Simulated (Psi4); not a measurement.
# GaGeH5 (SMILES [GaH2][GeH3]): BLYP/def2-SVPD

Aim: the vertical singlet–triplet gap of GaGeH5 at BLYP/def2-SVPD, from 2 runs. 

The results are computed with Psi4 1.11.

### 1 The molecule

GaGeH5: 7 atoms, total charge 0, spin state singlet. SMILES: `[GaH2][GeH3]`. The coordinates come from a PBE0-D4/def2-TZVP relaxation.

Bond lengths: Ga1–Ge2 2.444 Å, Ga1–H3 1.572 Å, Ga1–H4 1.572 Å, Ge2–H5 1.540 Å, Ge2–H6 1.543 Å, Ge2–H7 1.540 Å. Angles: Ga1–Ge2–H5 113.0°, Ga1–Ge2–H6 109.4°, Ga1–Ge2–H7 112.6°, Ge2–Ga1–H3 120.3°, Ge2–Ga1–H4 120.7°, H5–Ge2–H6 106.9°, H5–Ge2–H7 107.8°, H6–Ge2–H7 106.8°, H3–Ga1–H4 119.0°.

### 2 A single-point energy at BLYP/def2-SVPD

Contents of gageh5.json:

```json
{
  "schema_name": "qcschema_input",
  "schema_version": 1,
  "molecule": {
    "schema_name": "qcschema_molecule",
    "schema_version": 2,
    "symbols": ["Ga", "Ge", "H", "H", "H", "H", "H"],
    "geometry": [-0.69258462, -2.56927164, 0.21051549, 0.52496592, 1.86686044, -0.20295659, 1.00136587, -4.44898222, 1.76689393, -3.19930633, -3.57479491, -1.02574334, -0.58109078, 3.13184311, -2.57872027, -0.4650616, 3.36333456, 2.09589524, 3.41190052, 2.23101066, -0.26569549],
    "molecular_charge": 0,
    "molecular_multiplicity": 1,
    "fix_symmetry": "c1",
    "fix_com": true,
    "fix_orientation": true
  },
  "driver": "energy",
  "model": {
    "method": "blyp",
    "basis": "def2-SVPD"
  },
  "keywords": {
    "puream": true,
    "e_convergence": 1e-09,
    "d_convergence": 1e-08,
    "scf_type": "pk",
    "dft_radial_points": 99,
    "dft_spherical_points": 590
  }
}
```

Command:

```
$ psi4 --qcschema gageh5.json -n 1 --memory 1600MB
```

stdout:

```text
[...]
  Running in c1 symmetry.
[...]
  Nuclear repulsion =  294.590144761275951
[...]
  Multiplicity = 1
[...]
  Nalpha       = 34
  Nbeta        = 34
[...]
    Number of basis functions: 116
[...]
   @RKS iter   1: -4000.98775681183179   -2.76114e+00   3.14453e-02 ADIIS/DIIS
[...]
   @RKS iter  13: -4004.43576795868330   -1.09139e-11   2.81786e-09 DIIS
[...]
    Orbital Energies [Eh]
    ---------------------
    Doubly Occupied:
       1A   -397.138732     2A   -371.037214     3A    -49.166457
       4A    -45.353995     5A    -43.803961     6A    -43.803860
       7A    -43.803785     8A    -40.222202     9A    -40.218401
      10A    -40.218023    11A     -5.954711    12A     -5.270395
      13A     -4.176121    14A     -4.175823    15A     -4.175745
      16A     -3.609463    17A     -3.597737    18A     -3.596587
      19A     -1.086244    20A     -1.085961    21A     -1.084591
      22A     -1.083552    23A     -1.083502    24A     -0.745158
      25A     -0.740602    26A     -0.739454    27A     -0.735251
      28A     -0.733342    29A     -0.498206    30A     -0.395824
      31A     -0.300647    32A     -0.299473    33A     -0.266006
      34A     -0.235794
[...]
  @RKS Final Energy: -4004.43576795868330
   => Energetics <=
    Nuclear Repulsion Energy =            294.5901447612759512
    One-Electron Energy =               -6167.4693080437691606
    Two-Electron Energy =                2024.3832319406783427
    DFT Exchange-Correlation Energy =    -155.9398366168684618
    Empirical Dispersion Energy =           0.0000000000000000
    VV10 Nonlocal Energy =                  0.0000000000000000
    Total Energy =                      -4004.4357679586833001
[...]
 Multipole Moments:
 ------------------------------------------------------------------------------------
     Multipole            Electronic (a.u.)      Nuclear  (a.u.)        Total (a.u.)
 ------------------------------------------------------------------------------------
 L = 1.  Multiply by 2.5417464519 to convert [e a0] to [Debye]
 Dipole X            :          4.4838675           -4.5034061           -0.0195386
 Dipole Y            :         19.1071671          -19.2054756           -0.0983084
 Dipole Z            :         -0.0315077            0.0239994           -0.0075083
 Magnitude           :                                                    0.1005121
[...]
```

The result, in JSON:

```text
{
 "driver": "energy",
 "model": {
  "method": "blyp",
  "basis": "def2-SVPD"
 },
 "success": true,
 "return_result": -4004.4357679586833,
 "properties": {
  "calcinfo_nbasis": 116,
  "calcinfo_nmo": 116,
  "calcinfo_nalpha": 34,
  "calcinfo_nbeta": 34,
  "calcinfo_natom": 7,
  "nuclear_repulsion_energy": 294.59014476127595,
  "return_energy": -4004.4357679586833,
  "scf_one_electron_energy": -6167.469308043769,
  "scf_two_electron_energy": 2024.3832319406783,
  "scf_xc_energy": -155.93983661686846,
  "scf_dipole_moment": [-0.019538583777411134, -0.09830842805608953, -0.007508328822746713],
  "scf_total_energy": -4004.4357679586833,
  "scf_iterations": 13
 }
}
```

Run time: 13 s. Hardware: 1 thread of AMD EPYC 9R45 (Zen 5), shared host; peak memory 0.71 GiB.

### 3 The triplet: energy and forces at UBLYP/def2-SVPD

Contents of gageh5.in:

```
memory 1600 mb

molecule m {
  0 3
  Ga
  Ge 1 R2
  H 1 R3 2 A3
  H 1 R4 3 A4 2 D4
  H 2 R5 1 A5 4 D5
  H 2 R6 5 A6 1 D6
  H 2 R7 5 A7 6 D7

  R2 = 2.444126
  R3 = 1.57203
  A3 = 120.28611
  R4 = 1.571849
  A4 = 119.01676
  D4 = -178.82727
  R5 = 1.539878
  A5 = 112.98025
  D5 = -25.82577
  R6 = 1.543194
  A6 = 106.94644
  D6 = -120.47228
  R7 = 1.540163
  A7 = 107.76002
  D7 = -114.54564
  units angstrom
  symmetry c1
  no_reorient
  no_com
}

set {
  basis def2-SVPD
  reference uks
  puream true
  e_convergence 1e-09
  d_convergence 1e-08
  scf_type pk
  dft_radial_points 99
  dft_spherical_points 590
  maxiter 100
}

e_tot, wfn = gradient('blyp', return_wfn=True)
oeprop(wfn, 'LOWDIN_CHARGES', 'DIPOLE', 'WIBERG_LOWDIN_INDICES', title='BLYP')
print_variables()
```

Command:

```
$ psi4 gageh5.in gageh5.out -n 1
```

gageh5.out, shortened:

```text
[...]
  Running in c1 symmetry.
[...]
  Nuclear repulsion =  294.590157864521188
[...]
  Multiplicity = 3
[...]
  Nalpha       = 35
  Nbeta        = 33
[...]
    Number of basis functions: 116
[...]
   @UKS iter   1: -4000.82199508711574   -2.59538e+00   3.14037e-02 ADIIS/DIIS
[...]
   @UKS iter  19: -4004.30443534752931   -1.68257e-11   4.00519e-09 DIIS
[...]
   @S^2 Observed:                2.001641757E+00
[...]
  @UKS Final Energy: -4004.30443534752931
   => Energetics <=
    Nuclear Repulsion Energy =            294.5901578645211885
    One-Electron Energy =               -6165.8614791734598839
    Two-Electron Energy =                2022.8515406104943395
    DFT Exchange-Correlation Energy =    -155.8846546490843821
    Empirical Dispersion Energy =           0.0000000000000000
    VV10 Nonlocal Energy =                  0.0000000000000000
    Total Energy =                      -4004.3044353475293065
[...]
  -Total Gradient:
     Atom            X                  Y                   Z
    ------   -----------------  -----------------  -----------------
       1        0.001947883389     0.000280716436     0.035607380059
       2        0.000187374456     0.000201230761    -0.025211296859
       3        0.000229216463    -0.009921026913    -0.009868950142
       4        0.000032748748     0.010014722049    -0.009811119889
       5        0.002850713288     0.007102753167     0.004869682564
       6       -0.009166729421    -0.000806380130     0.000131245598
       7        0.003919119116    -0.006871584279     0.004286290270
[...]
 Multipole Moments:
 ------------------------------------------------------------------------------------
     Multipole            Electronic (a.u.)      Nuclear  (a.u.)        Total (a.u.)
 ------------------------------------------------------------------------------------
 L = 1.  Multiply by 2.5417464519 to convert [e a0] to [Debye]
 Dipole X            :         -0.0840040            0.1144594            0.0304553
 Dipole Y            :         -0.0196928            0.0219504            0.0022576
 Dipole Z            :          2.5380185           -1.6440693            0.8939493
 Magnitude           :                                                    0.8944707
[...]
```

Wall time 36 s (1 thread of AMD EPYC 9R45 (Zen 5), shared host); peak memory 0.71 GiB.

### 4 Results

Level: BLYP/def2-SVPD.

| quantity | value |
| --- | --- |
| singlet: total energy | -4004.43577 Eh |
| singlet: dipole moment | 0.26 D |
| singlet: HOMO energy | -6.42 eV |
| singlet: LUMO energy | -2.86 eV |
| singlet: HOMO–LUMO gap | 3.56 eV |
| triplet: total energy | -4004.30444 Eh |
| triplet: dipole moment | 2.27 D |
| triplet: HOMO energy (highest over α and β) | -3.06 eV |
| triplet: ⟨S²⟩ | 2.002 |
| triplet: largest force on an atom | 1.834 eV/Å |
| vertical energy of the triplet above the singlet | 3.574 eV |

In words: At this shape the triplet lies 3.57 eV (82 kcal/mol) above the singlet.
